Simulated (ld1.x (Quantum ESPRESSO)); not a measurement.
# Sr: generating and testing a TM potential

Aim: build the potential from the settings below, then test how well it stands in for the atom: other configurations, scattering, ghost states and the plane-wave cutoff that it needs.

Program: ld1.x (Quantum ESPRESSO) 7.5. Reference atom: PBE, scalar-relativistic, spherical and spin-unpolarised. All values are calculated.

## 1. The atom and the settings

The settings as typed:

| Item | Value |
| --- | --- |
| element | strontium (Sr, Z = 38) |
| type | norm-conserving Troullier–Martins (Kleinman–Bylander form) |
| frozen core | [Kr] |
| valence charge | 2 |
| reference configuration | 4d0 5s2 5p0 |
| partial waves | 5s (bound): rc 2.85 bohr; 5p (bound, empty): rc 3.45 bohr; 4d (bound, empty): rc 2.40 bohr |
| local potential | the d channel |
| core correction | a·sin(br)/r model core inside 1.30 bohr |

The outer shells as boxes (Hund's rule for the drawing; the calculation is spin-unpolarised):

```
[Kr] core
4d [  ][  ][  ][  ][  ]
5s [↑↓]
5p [  ][  ][  ]
```

## 2. The generation run

Contents of Sr.in:

```
 &input
   title='Sr', zed=38., rel=1, dft='PBE', iswitch=3,
   config='[Kr] 4d0 5s2 5p0',
   nld=3, rlderiv=3.75, eminld=-2.0, emaxld=5.0, deld=0.02
 /
 &inputp
   pseudotype=2, tm=.true., lloc=2,
   nlcc=.true., rcore=1.30,
   file_pseudopw='Sr.UPF', file_wfcaegen='ae.wfc', file_wfcncgen='nc.wfc', file_beta='beta', file_chi='chi'
 /
3
5S  1  0   2.00   0.00  2.85  2.85  0.0
5P  2  1   0.00   0.00  3.45  3.45  0.0
4D  3  2   0.00   0.00  2.40  2.40  0.0
 &test
   configts(1)='4d0 5s2 5p0'
 /
```

On the command line:

```sh
$ ld1.x < Sr.in > Sr.out
```

Output in Sr.out (without the banner and most projector matrices):

```text
     Program LD1 v.7.5
     --------------------------- All-electron run ----------------------------

     Sr
     scalar relativistic calculation

     atomic number is 38.00
     dft =PBE   lsd =0 sic =0 latt =0  beta=0.20 tr2=1.0E-14
     Exchange-correlation= PBE
                           (   1   4   3   4   0   0   0)
     mesh =1221 r(mesh) = 100.72700 a.u. xmin = -7.00 dx = 0.01250
     1 Ry =  13.60569312 eV, c = 137.03599908

     n l     nl                  e(Ry)          e(Ha)          e(eV)
     1 0     1S 1( 2.00)     -1171.3786      -585.6893    -15937.4181
     2 0     2S 1( 2.00)      -158.6122       -79.3061     -2158.0285
     2 1     2P 1( 6.00)      -140.9331       -70.4665     -1917.4921
     3 0     3S 1( 2.00)       -24.5324       -12.2662      -333.7798
     3 1     3P 1( 6.00)       -18.8270        -9.4135      -256.1538
     4 0     4S 1( 2.00)        -3.0061        -1.5030       -40.9001
     4 1     4P 1( 6.00)        -1.6774        -0.8387       -22.8219
     3 2     3D 1(10.00)        -9.4090        -4.7045      -128.0157
     4 2     4D 1( 0.00)        -0.0942        -0.0471        -1.2814
     5 0     5S 1( 2.00)        -0.2592        -0.1296        -3.5260
     5 1     5P 1( 0.00)        -0.0944        -0.0472        -1.2843

     final scf error:  6.2E-15 reached in  32 iterations

     Etot =   -6358.990249 Ry,   -3179.495124 Ha,  -86518.469900 eV

     Ekin =    6521.055645 Ry,    3260.527822 Ha,   88723.481941 eV
     Encl =  -15314.343636 Ry,   -7657.171818 Ha, -208362.259894 eV
     Eh   =    2644.142363 Ry,    1322.071181 Ha,   35975.389561 eV
     Exc  =    -209.844620 Ry,    -104.922310 Ha,   -2855.081508 eV

     normalization and overlap integrals

     s(1S/1S) =  1.000000  <r> =   0.0392  <r2> =    0.0021  r(max) =   0.0257
     s(2S/2S) =  1.000000  <r> =   0.1725  <r2> =    0.0351  r(max) =   0.1459
     s(2P/2P) =  1.000000  <r> =   0.1504  <r2> =    0.0277  r(max) =   0.1165
     s(3S/3S) =  1.000000  <r> =   0.4920  <r2> =    0.2779  r(max) =   0.4382
     s(3P/3P) =  1.000000  <r> =   0.4985  <r2> =    0.2901  r(max) =   0.4328
     s(4S/4S) =  1.000000  <r> =   1.3570  <r2> =    2.0936  r(max) =   1.1911
     s(4P/4P) =  1.000000  <r> =   1.5674  <r2> =    2.8342  r(max) =   1.3330
     s(3D/3D) =  1.000000  <r> =   0.4983  <r2> =    0.3028  r(max) =   0.3772
     s(4D/4D) =  1.000000  <r> =   3.5366  <r2> =   16.3130  r(max) =   2.1168
     s(5S/5S) =  1.000000  <r> =   4.3329  <r2> =   21.4037  r(max) =   3.7151
     s(5P/5P) =  1.000000  <r> =   5.9219  <r2> =   40.4549  r(max) =   4.8303

     ------------------------ End of All-electron run ------------------------

     --------------------- Generating NC pseudopotential ---------------------

      Generating local pot.: lloc=2, matching radius rcloc =   2.4000

      Computing core charge for nlcc:

       r > 1.30 : true rho core
       r < 1.30 : rho core = a sin(br)/r    a=   6.83  b=   1.70

      Integrated core pseudo-charge :  10.03

      Wfc   5S  rcut= 2.822  Using Troullier-Martins method

      Wfc   5P  rcut= 3.447  Using Troullier-Martins method

     ------------------- End of pseudopotential generation -------------------

     [... the all-electron block is printed once more ...]


     Computing logarithmic derivative in   3.73850
     Computing logarithmic derivative in   3.73850
     Computing the partial wave expansion
     R is outside the sphere for l=    0 j= 0.00
     R is outside the sphere for l=    1 j= 0.00
       no projector for channel:   2

     ---------------------- Testing the pseudopotential ----------------------

     Sr
     scalar relativistic calculation

     atomic number is 38.00   valence charge is  2.00
     dft =PBE   lsd =0 sic =0 latt =0  beta=0.20 tr2=1.0E-14
     mesh =1221 r(mesh) = 100.72700 xmin = -7.00 dx = 0.01250

     n l     nl             e AE (Ry)        e PS (Ry)    De AE-PS (Ry)
     3 2     4D   1( 0.00)       -0.09418       -0.09418       -0.00000
     1 0     5S   1( 2.00)       -0.25916       -0.25916       -0.00000
     2 1     5P   1( 0.00)       -0.09440       -0.09440       -0.00000

     eps = 1.4E-17  iter =  4

     Etot =   -6358.990249 Ry,   -3179.495124 Ha,  -86518.469900 eV
     Etotps =   -12.324062 Ry,      -6.162031 Ha,    -167.677402 eV

     Ekin =       0.283135 Ry,       0.141567 Ha,       3.852243 eV
     Encl =      -2.213452 Ry,      -1.106726 Ha,     -30.115550 eV
     Ehrt =       0.831336 Ry,       0.415668 Ha,      11.310900 eV
     Ecxc =     -11.713940 Ry,      -5.856970 Ha,    -159.376279 eV
     (Ecc =     -11.077673 Ry,      -5.538837 Ha,    -150.719425 eV)
     Epseu=       0.488860 Ry,       0.244430 Ha,       6.651283 eV

     ---------------------- End of pseudopotential test ----------------------
```

It took 2.4 s on 1 thread of Neoverse-V1, shared host. This counts the later configuration tests of the new file too.

All-electron and pseudo partial waves u(r) = r·R(r), from the program's wave files:

```tsv
r (bohr)	4d AE	4d PS	5s AE	5s PS
0.173	-0.1337	0.0027	-0.0437	0.0227
0.345	-0.1994	0.0201	0.1428	0.0446
0.518	-0.1088	0.0619	0.0582	0.0655
0.690	0.0314	0.1286	-0.1029	0.0847
0.862	0.1673	0.2122	-0.2112	0.1022
1.035	0.2816	0.3001	-0.2434	0.1184
1.208	0.3696	0.3785	-0.2134	0.1340
1.380	0.4327	0.4389	-0.1441	0.1504
1.553	0.4753	0.4802	-0.0541	0.1697
1.725	0.5015	0.5045	0.0414	0.1937
1.898	0.5155	0.5168	0.1345	0.2248
2.070	0.5206	0.5208	0.2190	0.2636
2.242	0.5194	0.5194	0.2929	0.3097
2.415	0.5139	0.5139	0.3560	0.3599
2.588	0.5054	0.5054	0.4080	0.4083
2.760	0.4952	0.4952	0.4493	0.4493
2.932	0.4838	0.4838	0.4814	0.4814
3.105	0.4719	0.4719	0.5055	0.5055
3.278	0.4597	0.4597	0.5224	0.5224
3.450	0.4473	0.4473	0.5328	0.5328
3.623	0.4346	0.4346	0.5376	0.5376
3.795	0.4218	0.4218	0.5374	0.5374
3.968	0.4086	0.4086	0.5328	0.5328
4.140	0.3952	0.3952	0.5246	0.5246
4.312	0.3817	0.3817	0.5132	0.5132
4.485	0.3680	0.3680	0.4992	0.4992
```

## 3. Transferability test

Contents of Sr.test.in:

```
 &input
   title='Sr', zed=38., rel=1, dft='PBE', iswitch=2,
   config='[Kr] 4d0 5s2 5p0'
 /
 &test
   file_pseudo='Sr.UPF', nconf=8,
   configts(1)='4d0 5s2 5p0',
   configts(2)='4d0 5s1 5p0',
   configts(3)='4d0 5s1.5 5p0',
   configts(4)='4d0 5s1 5p1',
   configts(5)='4d0.5 5s1.5 5p0',
   configts(6)='4d1 5s0 5p0',
   configts(7)='4d0 5s0 5p2',
   configts(8)='4d0 5s0 5p1'
 /
```

On the command line:

```sh
$ ld1.x < Sr.test.in > Sr.test.out
```

Sr.test.out, the pseudopotential blocks, each with the warnings that came before it:

```text
     ---------------------- Testing the pseudopotential ----------------------

     Sr
     scalar relativistic calculation

     atomic number is 38.00   valence charge is  2.00
     dft =PBE   lsd =0 sic =0 latt =0  beta=0.20 tr2=1.0E-14
     mesh =1221 r(mesh) = 100.72700 xmin = -7.00 dx = 0.01250

     n l     nl             e AE (Ry)        e PS (Ry)    De AE-PS (Ry)
     3 2     4D   1( 0.00)       -0.09418       -0.09418       -0.00000
     1 0     5S   1( 2.00)       -0.25916       -0.25916       -0.00000
     2 1     5P   1( 0.00)       -0.09440       -0.09440       -0.00000

     eps = 4.9E-15  iter =  3

     Etot =   -6358.990249 Ry,   -3179.495124 Ha,  -86518.469900 eV
     Etotps =   -12.324062 Ry,      -6.162031 Ha,    -167.677405 eV

     Ekin =       0.283134 Ry,       0.141567 Ha,       3.852240 eV
     Encl =      -2.213452 Ry,      -1.106726 Ha,     -30.115551 eV
     Ehrt =       0.831336 Ry,       0.415668 Ha,      11.310901 eV
     Ecxc =     -11.713940 Ry,      -5.856970 Ha,    -159.376279 eV
     (Ecc =     -11.077673 Ry,      -5.538837 Ha,    -150.719425 eV)
     Epseu=       0.488860 Ry,       0.244430 Ha,       6.651285 eV

     ---------------------- End of pseudopotential test ----------------------

     Warning: n=2, l=1 expected 0 nodes, found 1
     ---------------------- Testing the pseudopotential ----------------------

     Sr
     [...]
     n l     nl             e AE (Ry)        e PS (Ry)    De AE-PS (Ry)
     3 2     4D   1( 0.00)       -0.49904       -0.50232        0.00328
     1 0     5S   1( 1.00)       -0.61357       -0.61494        0.00137
     2 1     5P   1( 0.00)       -0.39857       -0.39857        0.00000

     eps = 7.6E-15  iter =  6

     Etot =   -6358.557701 Ry,   -3179.278851 Ha,  -86512.584789 eV
     Etotps =   -11.891047 Ry,      -5.945524 Ha,    -161.785938 eV
     dEtot_ae =       0.432548 Ry
     dEtot_ps =       0.433015 Ry,   Delta E=      -0.000467 Ry

     [...]
     ---------------------- End of pseudopotential test ----------------------

     ---------------------- Testing the pseudopotential ----------------------

     Sr
     [...]
     n l     nl             e AE (Ry)        e PS (Ry)    De AE-PS (Ry)
     3 2     4D   1( 0.00)       -0.28596       -0.28691        0.00096
     1 0     5S   1( 1.50)       -0.43071       -0.43102        0.00032
     2 1     5P   1( 0.00)       -0.24050       -0.24024       -0.00026

     eps = 8.0E-15  iter =  6

     Etot =   -6358.818329 Ry,   -3179.409165 Ha,  -86516.130813 eV
     Etotps =   -12.152074 Ry,      -6.076037 Ha,    -165.337388 eV
     dEtot_ae =       0.171920 Ry
     dEtot_ps =       0.171988 Ry,   Delta E=      -0.000068 Ry

     [...]
     ---------------------- End of pseudopotential test ----------------------

     ---------------------- Testing the pseudopotential ----------------------

     Sr
     [...]
     n l     nl             e AE (Ry)        e PS (Ry)    De AE-PS (Ry)
     3 2     4D   1( 0.00)       -0.15954       -0.16404        0.00451
     1 0     5S   1( 1.00)       -0.30726       -0.30872        0.00146
     2 1     5P   1( 1.00)       -0.13417       -0.13420        0.00004

     eps = 4.9E-15  iter =  6

     Etot =   -6358.821266 Ry,   -3179.410633 Ha,  -86516.170764 eV
     Etotps =   -12.154465 Ry,      -6.077232 Ha,    -165.369918 eV
     dEtot_ae =       0.168983 Ry
     dEtot_ps =       0.169597 Ry,   Delta E=      -0.000614 Ry

     [...]
     ---------------------- End of pseudopotential test ----------------------

     ---------------------- Testing the pseudopotential ----------------------

     Sr
     [...]
     n l     nl             e AE (Ry)        e PS (Ry)    De AE-PS (Ry)
     3 2     4D   1( 0.50)       -0.07617       -0.07415       -0.00202
     1 0     5S   1( 1.50)       -0.24765       -0.24819        0.00054
     2 1     5P   1( 0.00)       -0.09002       -0.09095        0.00093

     eps = 6.5E-15  iter =  9

     Etot =   -6358.906033 Ry,   -3179.453017 Ha,  -86517.324087 eV
     Etotps =   -12.239058 Ry,      -6.119529 Ha,    -166.520870 eV
     dEtot_ae =       0.084216 Ry
     dEtot_ps =       0.085004 Ry,   Delta E=      -0.000788 Ry

     [...]
     ---------------------- End of pseudopotential test ----------------------

     ---------------------- Testing the pseudopotential ----------------------

     Sr
     [...]
     n l     nl             e AE (Ry)        e PS (Ry)    De AE-PS (Ry)
     3 2     4D   1( 1.00)       -0.40920       -0.40304       -0.00617  !
     1 0     5S   1( 0.00)       -0.55275       -0.55389        0.00114
     2 1     5P   1( 0.00)       -0.35334       -0.35590        0.00257

     eps = 6.8E-15  iter =  8

     Etot =   -6358.428050 Ry,   -3179.214025 Ha,  -86510.820795 eV
     Etotps =   -11.757643 Ry,      -5.878821 Ha,    -159.970876 eV
     dEtot_ae =       0.562199 Ry
     dEtot_ps =       0.566419 Ry,   Delta E=      -0.004221 Ry

     [...]
     ---------------------- End of pseudopotential test ----------------------

     ---------------------- Testing the pseudopotential ----------------------

     Sr
     [...]
     n l     nl             e AE (Ry)        e PS (Ry)    De AE-PS (Ry)
     3 2     4D   1( 0.00)       -0.21958       -0.23283        0.01325  !
     1 0     5S   1( 0.00)       -0.34784       -0.35263        0.00479
     2 1     5P   1( 2.00)       -0.16686       -0.16769        0.00083

     eps = 1.1E-15  iter =  9

     Etot =   -6358.644305 Ry,   -3179.322153 Ha,  -86513.763095 eV
     Etotps =   -11.974886 Ry,      -5.987443 Ha,    -162.926618 eV
     dEtot_ae =       0.345944 Ry
     dEtot_ps =       0.349176 Ry,   Delta E=      -0.003233 Ry

     [...]
     ---------------------- End of pseudopotential test ----------------------

     BEWARE! Errors in PS-KS equations
     Warning: n=1, l=0 expected 0 nodes, found 1
     ---------------------- Testing the pseudopotential ----------------------

     Sr
     [...]
     n l     nl             e AE (Ry)        e PS (Ry)    De AE-PS (Ry)
     3 2     4D   1( 0.00)       -0.56456       -0.73392        0.16937  !
     1 0     5S   1( 0.00)       -0.66104       -0.85936        0.19831  !
     2 1     5P   1( 1.00)       -0.44458       -0.44458        0.00000

     eps = 4.5E-30  iter =  3

     Etot =   -6358.341830 Ry,   -3179.170915 Ha,  -86509.647715 eV
     Etotps =   -11.522254 Ry,      -5.761127 Ha,    -156.768251 eV
     dEtot_ae =       0.648419 Ry
     dEtot_ps =       0.801808 Ry,   Delta E=      -0.153389 Ry

     [...]
     ---------------------- End of pseudopotential test ----------------------
```

1 test gave no usable energy difference (4d0 5s0 5p1).

Energies count from the reference configuration 4d0 5s2 5p0; the error is all-electron less pseudo. A star marks tests that logged a warning. The frozen-core shift comes from a second all-electron run, not shown, with the core orbitals held at their reference shape; it is that run's ΔE less the relaxed one.

```csv
valence configuration,charge,ΔE all-electron (eV),error AE − PS (meV),frozen-core shift (meV)
4d0 5s1 5p0 *,+1,5.885,-6.4,+10
4d0 5s1.5 5p0,+0.5,2.339,-0.9,+1.7
4d0 5s1 5p1,0,2.299,-8.4,+5.1
4d0.5 5s1.5 5p0,0,1.146,-11,+6.7
4d1 5s0 5p0,+1,7.649,-57,+23
4d0 5s0 5p2,0,4.707,-44,+22
```

## 4. Does it scatter like the atom?

Taken from the files of the generation run. The phase is arctan(r·u′/u) with u = r·R, unwrapped, with energies in Ry. A pole is an energy at which the radial function vanishes at the test radius. The pseudo phase is shifted by a multiple of π to meet the all-electron one at the reference energy. Levels narrower than the energy grid can be missing from the poles. The last column is the largest difference on the grid between −1 and +1 Ry.

| channel | radius (bohr) | reference (Ry) | poles AE | poles PS | window around the reference with phases within 0.05 rad (Ry) | largest difference near zero (rad) |
| --- | --- | --- | --- | --- | --- | --- |
| s | 3.74 | -0.26 | 0.87 | 0.80, 3.26 | below 1.3 | 0.019 |
| p | 3.74 | -0.09 | -1.65, 1.59 | -0.44, 1.59 | -0.4 to 0.2 | 3.104 |
| d | 3.74 | -0.09 | 0.23, 3.02 | 0.23, 3.05 | below 4.7 | 0.003 |

Phases (rad) along the scan:

```tsv
E (Ry)	p AE	p PS	s AE	s PS
-2.00	1.337	1.364	1.351	1.354
-1.52	-1.743	1.329	1.302	1.302
-1.04	-1.841	1.268	1.205	1.204
-0.56	-1.960	1.104	0.886	0.884
-0.08	-2.340	-2.340	-0.795	-0.798
0.40	-3.939	-3.887	-1.421	-1.429
0.88	-4.517	-4.498	-1.573	-1.592
1.36	-4.670	-4.664	-1.664	-1.719
1.84	-4.753	-4.759	-1.764	-2.067
2.32	-4.828	-4.861	-1.974	-4.311
2.80	-4.938	-5.101	-3.122	-4.622
3.28	-5.255	-6.908	-4.335	-4.715
3.76	-6.973	-7.627	-4.546	-4.782
4.24	-7.589	-7.755	-4.627	-4.864
4.72	-7.725	-7.814	-4.675	-5.048
```

## 5. Cutoff and ghost test in a Bessel basis

This step uses the generator's waves and projectors in a separate script. Basis: spherical Bessel functions vanishing at 20 bohr, q² up to the cutoff; potential fixed at the reference.

All-electron valence levels (Ry): 5s -0.2592, 5p -0.0944, 4d -0.0942. The lowest levels of each channel (Ry) by cutoff; the last column sums, over occupied levels, occupation times the distance from the level at 400 Ry. A positive value at high cutoff is not a bound level.

```tsv
cutoff (Ry)	s #1	s #2	p #1	p #2	d #1	f #1	Σ f·Δε (mRy)
8	-1.9779	-0.2578	-0.0966	-0.0778	-0.0511	0.0906	2.7
10	-2.1722	-0.2585	-0.2776	-0.0943	-0.0663	0.0906	1.3
12	-2.2526	-0.2585	-0.3761	-0.0943	-0.0783	0.0906	1.2
15	-2.2787	-0.2587	-0.4322	-0.0943	-0.0862	0.0906	1.0
18	-2.2866	-0.2590	-0.4466	-0.0943	-0.0921	0.0906	0.3
21	-2.2875	-0.2591	-0.4540	-0.0943	-0.0935	0.0906	0.2
400	-2.2887	-0.2592	-0.4586	-0.0944	-0.0942	0.0906	0.0
```

The sum stays within 10 mRy from 8 Ry and within 1 mRy from 15 Ry. The sum leaves out empty levels, which can need more. Ghost test: ghost states, bound below the all-electron valence or empty levels of the same l: s at -31.1 eV, p at -6.2 eV.

## 6. What came out

```
                                                quantity                                       value
               cutoffs for 10 and 1 mRy, occupied levels                              8 Ry and 15 Ry
                                            bound ghosts               s at -31.14 eV, p at -6.24 eV
                            largest test error (AE − PS)  -57 meV, for 4d1 5s0 5p0 (1 test unsolved)
largest phase difference near zero energy, channels read                                   3.104 rad
```

A bound ghost (s, p) makes it unfit for use: electrons can fall into a state that the atom doesn't have. The worst unpolarised test, 4d1 5s0 5p0, is off by 57 meV on 7.6 eV; by total energies transferability rates as fair where solved. Of the tests 1 gave no usable energy difference, which is a warning in itself. The potential is soft on the atom at that tolerance: the looser tolerance needs 8 Ry. That counts occupied waves only; other projectors can need more. Near zero energy the largest phase difference among the channels read is 3.10 rad, in the p channel. A step near π is an extra or missing state, not a misfit of shape. The pseudo curves have a pole with no partner nearby in the atom's: p at -0.44 Ry. All of this concerns the isolated atom, not yet a solid.
